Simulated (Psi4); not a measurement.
**AlClOF (SMILES [O][Al]([F])[Cl]): U-r2SCAN/6-311+G(d,p)**

Aim: the vertical doublet–quartet gap of AlClOF at U-r2SCAN/6-311+G**, from 2 runs. 

Program for the calculation: Psi4 1.11.

6 further runs of the same task are left out: 6 that didn't finish.

## Step 1: Starting point

AlClOF has 4 atoms, charge 0, and is taken as a doublet. SMILES: `[O][Al]([F])[Cl]`. The coordinates come from a PBE0-D4/def2-TZVP relaxation.

Bond lengths: O1–Al2 1.724 Å, Al2–F3 1.632 Å, Al2–Cl4 2.063 Å. Angles: O1–Al2–F3 118.6°, O1–Al2–Cl4 118.4°, F3–Al2–Cl4 122.9°.

## Step 2: Energy and forces at U-r2SCAN/6-311+G(d,p)

Contents of alclfo.dat:

```
memory 1600 mb

molecule {
  0 2
  O      1.87706496     1.11815095     2.44681739
  Al     0.11697405    -0.17990193     0.03155843
  F      0.52553284    -3.15811030    -0.65932544
  Cl    -2.41450307     2.10591079    -1.85741181
  units bohr
  symmetry c1
  no_reorient
  no_com
}

set {
  reference            uks
  puream               true
  e_convergence        1e-09
  d_convergence        1e-08
  scf_type             pk
  dft_radial_points    99
  dft_spherical_points 590
  maxiter              200
}

gradient("r2scan/6-311+G**")
print_variables()
```

Launch:

```
$ psi4 -n 1 alclfo.dat alclfo.out
```

alclfo.out, cut to the lines that bear on the results:

```text
[...]
  Running in c1 symmetry.
[...]
  Nuclear repulsion =  186.705653578560344
[...]
  Multiplicity = 2
[...]
  Nalpha       = 24
  Nbeta        = 23
[...]
    Number of basis functions: 104
[...]
   @UKS iter   1:  -876.99893127895439    3.64362e-02   1.13242e-02 ADIIS/DIIS
[...]
   @UKS iter  17:  -877.73969650747608   -3.18323e-12   6.44930e-09 DIIS
[...]
   @S^2 Observed:                7.542509823E-01
[...]
    Orbital Energies [Eh]
    ---------------------
    Alpha Occupied:
       1A   -101.234331     2A    -55.825992     3A    -24.484831
       4A    -19.028121     5A     -9.394639     6A     -7.137825
       7A     -7.133314     8A     -7.133188     9A     -4.139500
      10A     -2.681174    11A     -2.676261    12A     -2.674753
      13A     -1.144969    14A     -0.962095    15A     -0.809595
      16A     -0.460012    17A     -0.422962    18A     -0.405152
      19A     -0.403215    20A     -0.393921    21A     -0.367436
      22A     -0.346161    23A     -0.333539    24A     -0.331569
    Alpha Virtual:
      25A     -0.072549    26A     -0.036741    27A      0.033403
[...]
  @UKS Final Energy:  -877.73969650747608
   => Energetics <=
    Nuclear Repulsion Energy =            186.7056535785603444
    One-Electron Energy =               -1587.5446238917093069
    Two-Electron Energy =                 589.0389796342843738
    DFT Exchange-Correlation Energy =     -65.9397058286113662
    Empirical Dispersion Energy =           0.0000000000000000
    VV10 Nonlocal Energy =                  0.0000000000000000
    Total Energy =                       -877.7396965074760828
[...]
 Multipole Moments:
 ------------------------------------------------------------------------------------
     Multipole            Electronic (a.u.)      Nuclear  (a.u.)        Total (a.u.)
 ------------------------------------------------------------------------------------
 L = 1.  Multiply by 2.5417464519 to convert [e a0] to [Debye]
 Dipole X            :         19.6105942          -19.7795743           -0.1689801
 Dipole Y            :        -13.9406407           13.9839732            0.0433326
 Dipole Z            :         17.3573296          -17.5251310           -0.1678015
 Magnitude           :                                                    0.2420523
[...]
  -Total Gradient:
     Atom            X                  Y                   Z
    ------   -----------------  -----------------  -----------------
       1       -0.003535131544    -0.003433610583    -0.005166247520
       2        0.004681228432    -0.011417669865     0.000748536247
       3       -0.002153574881     0.016096727440     0.003793907166
       4        0.000562433984    -0.000955832282     0.000248893720
[...]
```

It took 58 s on 1 thread of Intel Xeon Platinum 8488C (Sapphire Rapids), shared host; peak memory 0.68 GiB.

## Step 3: The quartet, same level

Contents of calc.py:

```python
import psi4

psi4.set_memory(1600000000)
psi4.set_num_threads(1)
psi4.set_output_file('psi4.out', False)

mol = psi4.geometry("""
0 4
O      1.87706496     1.11815095     2.44681739
Al     0.11697405    -0.17990193     0.03155843
F      0.52553284    -3.15811030    -0.65932544
Cl    -2.41450307     2.10591079    -1.85741181
units bohr
symmetry c1
no_reorient
no_com
""")

psi4.set_options({
    'reference': 'uks',
    'puream': True,
    'e_convergence': 1e-09,
    'd_convergence': 1e-08,
    'scf_type': 'pk',
    'dft_radial_points': 99,
    'dft_spherical_points': 590,
    'maxiter': 200,
})

e, wfn = psi4.gradient('r2scan/6-311+G**', return_wfn=True)
print('gradient / Eh bohr^-1')
print(e.np.round(6))
print(f'energy = {wfn.energy():.10f} Eh')
for k, v in sorted(psi4.core.scalar_variables().items()):
    print(f'{k:45s} {v:18.10f}')
```

Launch:

```
$ python calc.py
```

psi4.out, cut to the lines that bear on the results:

```text
[...]
  Running in c1 symmetry.
[...]
  Nuclear repulsion =  186.705653578560344
[...]
  Multiplicity = 4
[...]
  Nalpha       = 25
  Nbeta        = 22
[...]
    Number of basis functions: 104
[...]
   @UKS iter   1:  -876.37406107627783    6.61306e-01   1.25396e-02 DIIS/ADIIS
[...]
   @UKS iter  23:  -877.51324687533770   -3.41061e-12   3.03928e-09 DIIS
[...]
   @S^2 Observed:                3.760175410E+00
[...]
  @UKS Final Energy:  -877.51324687533770
   => Energetics <=
    Nuclear Repulsion Energy =            186.7056535785603444
    One-Electron Energy =               -1586.3333596786151247
    Two-Electron Energy =                 587.9500614202067936
    DFT Exchange-Correlation Energy =     -65.8356021954895994
    Empirical Dispersion Energy =           0.0000000000000000
    VV10 Nonlocal Energy =                  0.0000000000000000
    Total Energy =                       -877.5132468753376997
[...]
 Multipole Moments:
 ------------------------------------------------------------------------------------
     Multipole            Electronic (a.u.)      Nuclear  (a.u.)        Total (a.u.)
 ------------------------------------------------------------------------------------
 L = 1.  Multiply by 2.5417464519 to convert [e a0] to [Debye]
 Dipole X            :         19.6763079          -19.7795743           -0.1032664
 Dipole Y            :        -13.2412325           13.9839732            0.7427407
 Dipole Z            :         17.6959892          -17.5251310            0.1708582
 Magnitude           :                                                    0.7691035
[...]
  -Total Gradient:
     Atom            X                  Y                   Z
    ------   -----------------  -----------------  -----------------
       1       -0.041391949677    -0.035852444800    -0.058833196912
       2        0.015305592681     0.032129507033     0.028960270433
       3       -0.005682077062     0.036534103802     0.007742920637
       4        0.031786276633    -0.033126241992     0.022029196447
[...]
```

Standard output:

```text
gradient / Eh bohr^-1
[[-0.041392 -0.035852 -0.058833]
 [ 0.015306  0.03213   0.02896 ]
 [-0.005682  0.036534  0.007743]
 [ 0.031786 -0.033126  0.022029]]
energy = -877.5132468753 Eh
CURRENT ENERGY                                   -877.5132468753
CURRENT REFERENCE ENERGY                         -877.5132468753
DD SOLVATION ENERGY                                 0.0000000000
DFT FUNCTIONAL TOTAL ENERGY                      -877.5132468753
DFT TOTAL ENERGY                                 -877.5132468753
DFT VV10 ENERGY                                     0.0000000000
DFT XC ENERGY                                     -65.8356021955
GRID ELECTRONS ALPHA                               24.9999996631
GRID ELECTRONS BETA                                21.9999997789
GRID ELECTRONS TOTAL                               46.9999994420
NUCLEAR REPULSION ENERGY                          186.7056535786
ONE-ELECTRON ENERGY                             -1586.3333596786
PCM POLARIZATION ENERGY                             0.0000000000
PE ENERGY                                           0.0000000000
SCF ITERATION ENERGY                             -877.5132468753
SCF ITERATIONS                                     23.0000000000
SCF TOTAL ENERGY                                 -877.5132468753
TWO-ELECTRON ENERGY                               587.9500614202
XC GRID RADIAL POINTS                              99.0000000000
XC GRID SPHERICAL POINTS                          590.0000000000
XC GRID TOTAL POINTS                           226731.0000000000
```

It took 93 s on 1 thread of Intel Xeon Platinum 8488C (Sapphire Rapids), shared host; peak memory 0.68 GiB.

## Step 4: What came out

Level: U-r2SCAN/6-311+G**.

| quantity | value |
| --- | --- |
| doublet: total energy | -877.73970 Eh |
| doublet: dipole moment | 0.62 D |
| doublet: HOMO energy (highest over α and β) | -8.44 eV |
| doublet: LUMO energy (lowest over α and β) | -6.26 eV |
| doublet: ⟨S²⟩ | 0.754 |
| doublet: largest force on an atom | 0.858 eV/Å |
| quartet: total energy | -877.51325 Eh |
| quartet: dipole moment | 1.95 D |
| quartet: HOMO energy (highest over α and β) | -3.27 eV |
| quartet: ⟨S²⟩ | 3.760 |
| quartet: largest force on an atom | 4.133 eV/Å |
| vertical energy of the quartet above the doublet | 6.162 eV |

What this shows: At this shape the quartet lies 6.16 eV (142 kcal/mol) above the doublet. The largest force (doublet) is 0.86 eV/Å: the shape isn't a stationary point for this species at this level.
